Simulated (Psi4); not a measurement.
**CCSD(T)/6-311+G(d,p) run of BCl2F (dichlorofluoroborane)**

We compute a single-point energy of BCl2F (dichlorofluoroborane). 

The calculation is run with Psi4 1.11.

**1. The molecule**

BCl2F has 4 atoms, charge 0, and is taken as a singlet. As SMILES, `FB(Cl)Cl`. The shape is that of a PBE0-D4/def2-TZVP optimisation.

Bond lengths: F1–B2 1.310 Å, B2–Cl3 1.739 Å, B2–Cl4 1.739 Å. Angles: F1–B2–Cl3 119.3°, F1–B2–Cl4 119.3°, Cl3–B2–Cl4 121.5°.

**2. The energy at CCSD(T)/6-311+G(d,p)**

job.dat

```
memory 1600 mb

molecule molecule1 {
  0 1
  F      0.21612798    -2.20213565    -1.47623515
  B      0.01494773    -0.15233082    -0.10212080
  Cl    -2.92820622     0.70634183     1.07982730
  Cl     2.69713051     1.64810574     0.49852865
  units bohr
  symmetry c1
  no_reorient
  no_com
}

set {
  basis 6-311+G**
  reference rhf
  puream true
  e_convergence 1e-09
  d_convergence 1e-08
  scf_type pk
  num_frozen_docc 12
}

E = energy("ccsd(t)")
```

Started as:

```
$ psi4 -n 1 job.dat job.out
```

job.out:

```text
[...]
  Running in c1 symmetry.
[...]
  Nuclear repulsion =  181.669072837694472
[...]
  Multiplicity = 1
[...]
  Nalpha       = 24
  Nbeta        = 24
[...]
    Number of basis functions: 104
[...]
   @RHF iter   1: -1043.27078909810075   -4.42710e-01   3.46481e-03 DIIS/ADIIS
[...]
   @RHF iter  11: -1043.32026092154388   -3.63798e-12   4.85976e-09 DIIS
[...]
    Orbital Energies [Eh]
    ---------------------
    Doubly Occupied:
       1A   -104.861869     2A   -104.861868     3A    -26.347354
       4A    -10.590555     5A    -10.590535     6A     -8.058621
       7A     -8.058620     8A     -8.056293     9A     -8.056291
      10A     -8.055953    11A     -8.055952    12A     -7.788799
      13A     -1.666224    14A     -1.164908    15A     -1.126953
      16A     -0.824514    17A     -0.741229    18A     -0.722543
      19A     -0.668341    20A     -0.568078    21A     -0.527923
      22A     -0.515692    23A     -0.488075    24A     -0.474273
[...]
  @RHF Final Energy: -1043.32026092154388
   => Energetics <=
    Nuclear Repulsion Energy =            181.6690728376944719
    One-Electron Energy =               -1804.2357374396781324
    Two-Electron Energy =                 579.2464036804396983
    Total Energy =                      -1043.3202609215438770
[...]
 Multipole Moments:
 ------------------------------------------------------------------------------------
     Multipole            Electronic (a.u.)      Nuclear  (a.u.)        Total (a.u.)
 ------------------------------------------------------------------------------------
 L = 1.  Multiply by 2.5417464519 to convert [e a0] to [Debye]
 Dipole X            :          1.8989030           -1.9083966           -0.0094936
 Dipole Y            :        -19.3480213           19.4447337            0.0967125
 Dipole Z            :        -12.9705032           13.0353308            0.0648276
 Magnitude           :                                                    0.1168163
[...]
      * MP2 total energy                      = -1043.887261344536910
[...]
      * CCSD total energy                     = -1043.911005746753972
[...]
      * CCSD(T) total energy                  = -1043.928106426279101
[...]
```

Wall time 34 s (1 thread of Intel Xeon 6975P-C (Granite Rapids), shared host); peak memory 0.89 GiB.

**3. What came out**

Level: CCSD(T)/6-311+G**, 12 core orbitals frozen.

```
                                    quantity           value
                                total energy  -1043.92811 Eh
         HOMO energy (Hartree–Fock orbitals)       -12.91 eV
         LUMO energy (Hartree–Fock orbitals)         1.26 eV
       HOMO–LUMO gap (Hartree–Fock orbitals)        14.17 eV
correlation energy (12 core orbitals frozen)      -607.8 mEh
                              (T) correction      -17.10 mEh
                               T1 diagnostic           0.013
```

In words: The triples make up 2.8 % of the correlation energy.
